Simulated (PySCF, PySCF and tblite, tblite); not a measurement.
# C₆H₇NO₂: a path driven as rotation about a bond, and NMR exchange, part 2 of 2

PySCF and tblite. Atoms count from 0.

### 7 Shieldings, saddle of leg 1: PBE0/pcSseg-1 in chloroform

Job settings and geometry (Å):

```
{"job": {"kind": "nmr", "xc": "PBE0", "basis": "pcSseg-1", "solvent": "chloroform", "pop": false}, "charge": 0, "multiplicity": 1}
C      2.562573     0.129189    -0.392637
C      1.355688    -0.656576     0.038073
O      1.393713    -1.818850     0.358698
C      0.084301     0.128835     0.076518
C      0.188776     1.526519     0.224008
N      0.298777     2.661580     0.352835
C     -1.130978    -0.467224     0.010682
C     -2.420233     0.278274     0.135045
O     -1.236587    -1.785394    -0.289255
H      2.383877     0.581484    -1.366567
H      2.745505     0.934338     0.317693
H      3.431573    -0.521900    -0.439356
H     -3.012372     0.123428    -0.766761
H     -2.994738    -0.118587     0.972913
H     -2.253318     1.340514     0.284716
H     -1.396555    -2.335631     0.483395
```

Standard output:

```text
coarse grid: 14096 points
cycle   1  E = -437.2051292602  dE =  1.509e+00  |g| = 1.012e+00  |ddm| = 3.860e+00
cycle   2  E = -436.6490190493  dE =  5.561e-01  |g| = 1.962e+00  |ddm| = 3.233e+00
cycle   3  E = -437.3925580154  dE = -7.435e-01  |g| = 2.462e-01  |ddm| = 2.460e+00
cycle   4  E = -437.4040745962  dE = -1.152e-02  |g| = 9.768e-02  |ddm| = 2.529e-01
cycle   5  E = -437.4056442531  dE = -1.570e-03  |g| = 4.128e-02  |ddm| = 9.438e-02
cycle   6  E = -437.4059788588  dE = -3.346e-04  |g| = 1.074e-02  |ddm| = 3.745e-02
cycle   7  E = -437.4060002567  dE = -2.140e-05  |g| = 3.725e-03  |ddm| = 1.079e-02
cycle   8  E = -437.4060028789  dE = -2.622e-06  |g| = 7.995e-04  |ddm| = 3.359e-03
final grid: 138264 points
cycle   9  E = -437.4793238008  dE = -2.606e-05  |g| = 1.304e-02  |ddm| = 3.521e-02
cycle  10  E = -437.4792578263  dE =  6.597e-05  |g| = 2.296e-02  |ddm| = 3.042e-02
cycle  11  E = -437.4793557379  dE = -9.791e-05  |g| = 2.577e-03  |ddm| = 2.126e-02
cycle  12  E = -437.4793569766  dE = -1.239e-06  |g| = 5.163e-04  |ddm| = 2.262e-03
cycle  13  E = -437.4793570205  dE = -4.393e-08  |g| = 2.294e-04  |ddm| = 5.198e-04
cycle  14  E = -437.4793570304  dE = -9.883e-09  |g| = 9.990e-05  |ddm| = 2.364e-04
cycle  15  E = -437.4793570323  dE = -1.889e-09  |g| = 1.446e-05  |ddm| = 8.639e-05
cycle  16  E = -437.4793570324  dE = -4.377e-11  |g| = 4.878e-06  |ddm| = 1.536e-05
converged SCF energy = -437.4793570324

GIAO shielding tensors (ppm)
atom      isotropic    diamagn.    paramagn.     s11        s22        s33       span
  0 C      153.473     253.502    -100.029    134.905    137.692    187.822     52.916
  1 C      -13.042     242.393    -255.435   -106.123    -30.930     97.926    204.049
  2 O     -294.304     402.306    -696.610   -852.671   -378.289    348.048   1200.718
  3 C       76.543     267.479    -190.936    -21.707    121.052    130.286    151.993
  4 C       60.837     260.874    -200.038    -57.030    -46.644    286.185    343.216
  5 N      -50.450     344.565    -395.015   -200.809   -149.399    198.857    399.666
  6 C      -10.310     247.637    -257.948   -128.645     -4.637    102.351    230.996
  7 C      158.629     250.318     -91.689    142.344    147.031    186.512     44.168
  8 O      199.043     391.356    -192.313     97.912    156.365    342.852    244.940
  9 H       29.041      29.787      -0.747     25.857     29.225     32.039      6.182
 10 H       28.686      29.437      -0.750     24.671     29.624     31.764      7.093
 11 H       29.571      27.615       1.956     26.155     27.733     34.825      8.670
 12 H       29.233      27.654       1.579     26.112     26.801     34.786      8.674
 13 H       29.372      27.823       1.550     26.103     27.214     34.800      8.696
 14 H       28.842      30.297      -1.455     23.988     29.764     32.775      8.786
 15 H       28.127      31.563      -3.436     21.893     23.149     39.338     17.445
```

Wall time 21 s (1 thread of Arm Neoverse V2, shared host); peak memory 1 GiB.

Key values: HOMO -7.57 eV, LUMO -1.94 eV; dipole 3.43 D.

### 8 Shieldings, end: PBE0/pcSseg-1 in chloroform

Job settings and geometry (Å):

```
{"job": {"kind": "nmr", "xc": "PBE0", "basis": "pcSseg-1", "solvent": "chloroform", "pop": false}, "charge": 0, "multiplicity": 1}
C      2.620791     0.206839    -0.518972
C      1.398099    -0.665750    -0.382742
O      1.449702    -1.871784    -0.376450
C      0.122630     0.084411    -0.257209
C      0.181030     1.491080    -0.274346
N      0.247289     2.637399    -0.290113
C     -1.086970    -0.531470    -0.127658
C     -2.370196     0.227109    -0.002710
O     -1.166923    -1.859651    -0.108750
H      2.530740     0.837064    -1.402137
H      2.709919     0.860190     0.347251
H      3.507559    -0.416159    -0.601717
H     -3.039834    -0.041393    -0.821635
H     -2.862942    -0.030483     0.936409
H     -2.200570     1.299275    -0.026548
H     -2.080096    -2.161182    -0.012505
```

Standard output:

```text
coarse grid: 14096 points
cycle   1  E = -437.2214275580  dE =  1.529e+00  |g| = 9.990e-01  |ddm| = 3.902e+00
cycle   2  E = -436.6770038457  dE =  5.444e-01  |g| = 1.941e+00  |ddm| = 3.664e+00
cycle   3  E = -437.4069414977  dE = -7.299e-01  |g| = 2.311e-01  |ddm| = 2.791e+00
cycle   4  E = -437.4172886860  dE = -1.035e-02  |g| = 9.660e-02  |ddm| = 2.495e-01
cycle   5  E = -437.4188990032  dE = -1.610e-03  |g| = 4.125e-02  |ddm| = 9.290e-02
cycle   6  E = -437.4192319281  dE = -3.329e-04  |g| = 1.020e-02  |ddm| = 3.864e-02
cycle   7  E = -437.4192513963  dE = -1.947e-05  |g| = 3.711e-03  |ddm| = 1.002e-02
cycle   8  E = -437.4192540667  dE = -2.670e-06  |g| = 7.494e-04  |ddm| = 3.562e-03
final grid: 138264 points
cycle   9  E = -437.4922432930  dE = -2.584e-05  |g| = 1.344e-02  |ddm| = 4.183e-02
cycle  10  E = -437.4921707947  dE =  7.250e-05  |g| = 2.391e-02  |ddm| = 3.333e-02
cycle  11  E = -437.4922775072  dE = -1.067e-04  |g| = 2.472e-03  |ddm| = 2.382e-02
cycle  12  E = -437.4922786633  dE = -1.156e-06  |g| = 5.638e-04  |ddm| = 2.363e-03
cycle  13  E = -437.4922787178  dE = -5.446e-08  |g| = 2.206e-04  |ddm| = 5.663e-04
cycle  14  E = -437.4922787269  dE = -9.094e-09  |g| = 9.746e-05  |ddm| = 2.311e-04
cycle  15  E = -437.4922787287  dE = -1.820e-09  |g| = 1.623e-05  |ddm| = 8.682e-05
cycle  16  E = -437.4922787287  dE = -4.854e-11  |g| = 5.142e-06  |ddm| = 1.793e-05
converged SCF energy = -437.4922787287

GIAO shielding tensors (ppm)
atom      isotropic    diamagn.    paramagn.     s11        s22        s33       span
  0 C      152.743     253.392    -100.649    134.045    137.298    186.888     52.843
  1 C       -9.805     240.781    -250.586    -98.235    -31.057     99.878    198.113
  2 O     -269.764     402.192    -671.956   -818.939   -350.969    360.617   1179.556
  3 C       92.083     266.425    -174.342      6.965    133.977    135.307    128.342
  4 C       59.303     260.682    -201.379    -58.370    -48.011    284.289    342.659
  5 N      -44.414     345.112    -389.525   -201.992   -132.947    201.698    403.690
  6 C       -2.941     249.217    -252.158   -100.792    -19.130    111.099    211.891
  7 C      161.376     251.725     -90.349    142.796    151.251    190.081     47.285
  8 O      132.195     390.285    -258.090    -18.627    148.496    266.717    285.345
  9 H       28.916      29.249      -0.334     25.278     29.538     31.931      6.653
 10 H       28.908      29.929      -1.021     25.249     29.575     31.899      6.650
 11 H       29.669      27.425       2.244     26.261     27.826     34.920      8.659
 12 H       29.313      27.930       1.383     25.961     26.992     34.988      9.027
 13 H       29.318      28.685       0.632     25.954     27.005     34.994      9.040
 14 H       28.788      30.761      -1.973     23.438     29.584     33.343      9.906
 15 H       24.809      30.203      -5.394     19.213     23.652     31.564     12.351
```

Wall time 21 s (1 thread of Arm Neoverse V2, shared host); peak memory 1 GiB.

Key values: HOMO -7.38 eV, LUMO -1.60 eV; dipole 5.56 D.

### 9 The path in numbers

Job settings and geometry (Å):

```
{"job": {"smiles": "CC(=O)C(C#N)=C(C)O", "charge": 0, "mult": 1, "motion": "rotation", "what": "enol ether", "atoms": [6, 8], "drives": [{"terms": [["t", [3, 6, 8, 15], 0.5], ["t", [7, 6, 8, 15], 0.5]], "by": 180, "n": 12}], "study": "path", "level": {"kind": "nmr", "xc": "PBE0", "basis": "pcSseg-1", "solvent": "chloroform"}, "fields": [60, 500, 600], "first": 2, "seed": 656, "kind": "path"}, "charge": 0, "multiplicity": 1}
C      2.532544     0.060787    -0.444924
C      1.228756    -0.674120    -0.359386
O      1.170375    -1.902251    -0.376902
C      0.022769     0.138707    -0.252654
C      0.143699     1.540154    -0.238158
N      0.261546     2.681945    -0.230378
C     -1.215884    -0.459497    -0.167610
C     -2.480235     0.320354    -0.037311
O     -1.360741    -1.762728    -0.183662
H      2.529266     0.719908    -1.311713
H      2.664138     0.683368     0.438765
H      3.352810    -0.648092    -0.522691
H     -3.244241    -0.119534    -0.675029
H     -2.835104     0.253761     0.991459
H     -2.328597     1.365115    -0.291146
H     -0.449024    -2.181350    -0.259636
```

Standard output:

```text
stationary points (kcal/mol above the start)
  n  kind          group   xTB      DFT    lowest mode
  0  minimum      C1       0.00     0.00      23.4
  1  saddle       C1      17.82    20.88    -576.7
  2  minimum      Cs      11.75    12.78      43.5

GFN2-xTB energies: T/K, barrier G, reaction G (kcal/mol), k forward, k back (1/s)
 150.00    17.09    12.01      4e-13   2.56e+05
 200.00    17.07    12.00   9.29e-07   2.42e+07
 250.00    17.05    11.97    0.00653   3.82e+08
 298.15    17.02    11.93       2.07   2.31e+09
 350.00    16.99    11.88        179   9.32e+09
 400.00    16.97    11.82   4.47e+03   2.56e+10
 500.00    16.92    11.68   4.17e+05   1.06e+11

PBE0/pcSseg-1 + D3(BJ), IEF-PCM chloroform energies: T/K, barrier G, reaction G (kcal/mol), k forward, k back (1/s)
 150.00    20.14    13.04    1.4e-17        281
 200.00    20.13    13.03   4.24e-10   1.46e+05
 250.00    20.10    13.00   1.39e-05   6.41e+06
 298.15    20.08    12.96     0.0119    7.5e+07
 350.00    20.05    12.90        2.2   5.03e+08
 400.00    20.03    12.84       95.4   1.99e+09
 500.00    19.98    12.70   1.92e+04   1.37e+10
```

Hardware: 1 thread of Arm Neoverse V2, shared host.

Barriers by level (kcal/mol; entropies in cal/(mol K)). Zero-point and thermal terms come from xTB in every row. ΔG‡ leaves symmetry out; the rate counts one path; effective ΔG‡, where given, is the barrier that would give that rate by Eyring's equation alone:

```csv
level,ΔE‡,with zero-point,ΔH‡,ΔS‡,ΔG‡ (298 K),ΔE of reaction,k at 298 K (1/s),effective ΔG‡
GFN2-xTB,17.82,17.08,17.17,0.5,17.02,11.75,2.1,17.02
"PBE0/pcSseg-1 + D3(BJ), IEF-PCM chloroform",20.88,20.14,20.23,0.5,20.08,12.78,0.012,20.08
```

Sites that the driver pairs across this motion, and where their lines would merge (no couplings; faster rotations or exchange between molecules can average them sooner):

```csv
nucleus,sites: shielding (ppm),proton frequency (MHz),spread (Hz),coalescence (K),lines at 298 K
¹⁷O,O2: -158.7; O2 (end): -269.8,600,9040,not given,–
¹H,H15: 16.68; H15 (end): 24.81,600,4880,not given,–
¹³C,C1: -22.5; C1 (end): -9.8,600,1912,not given,–
¹³C,C6: -14.1; C6 (end): -2.9,600,1685,not given,–
¹⁷O,O8: 120.8; O8 (end): 132.2,600,928,not given,–
¹³C,C4: 61.6; C4 (end): 59.3,600,348,not given,–
¹³C,C3: 94.3; C3 (end): 92.1,600,330,not given,–
¹³C,C0: 154.8; C0 (end): 152.7,600,317,not given,–
```

A dash: the driver gave no coalescence for this row (it judged the minor form too scarce).

Rows that set an atom against itself at the end compare its shielding in the two forms.

Lines of quadrupolar nuclei are broad, so their coalescence could hardly be seen.

### 10 What came out

What follows sums up all 2 parts.

| quantity | value |
| --- | --- |
| barrier (PBE0/pcSseg-1 + D3(BJ), IEF-PCM chloroform) | ΔE‡ 20.9, ΔG‡(298 K) 20.1 kcal/mol |
| barrier (GFN2-xTB) | ΔE‡ 17.8 kcal/mol |
| rate at 298 K | 0.012 s⁻¹ |
| end of the path | 12.8 kcal/mol from the start |

What this shows: DFT puts the top 20.9 kcal/mol above the start (xTB: 17.8); the rate from the DFT barrier is 0.012 s⁻¹ at 298 K. An error of 1.4 kcal/mol changes that rate tenfold.
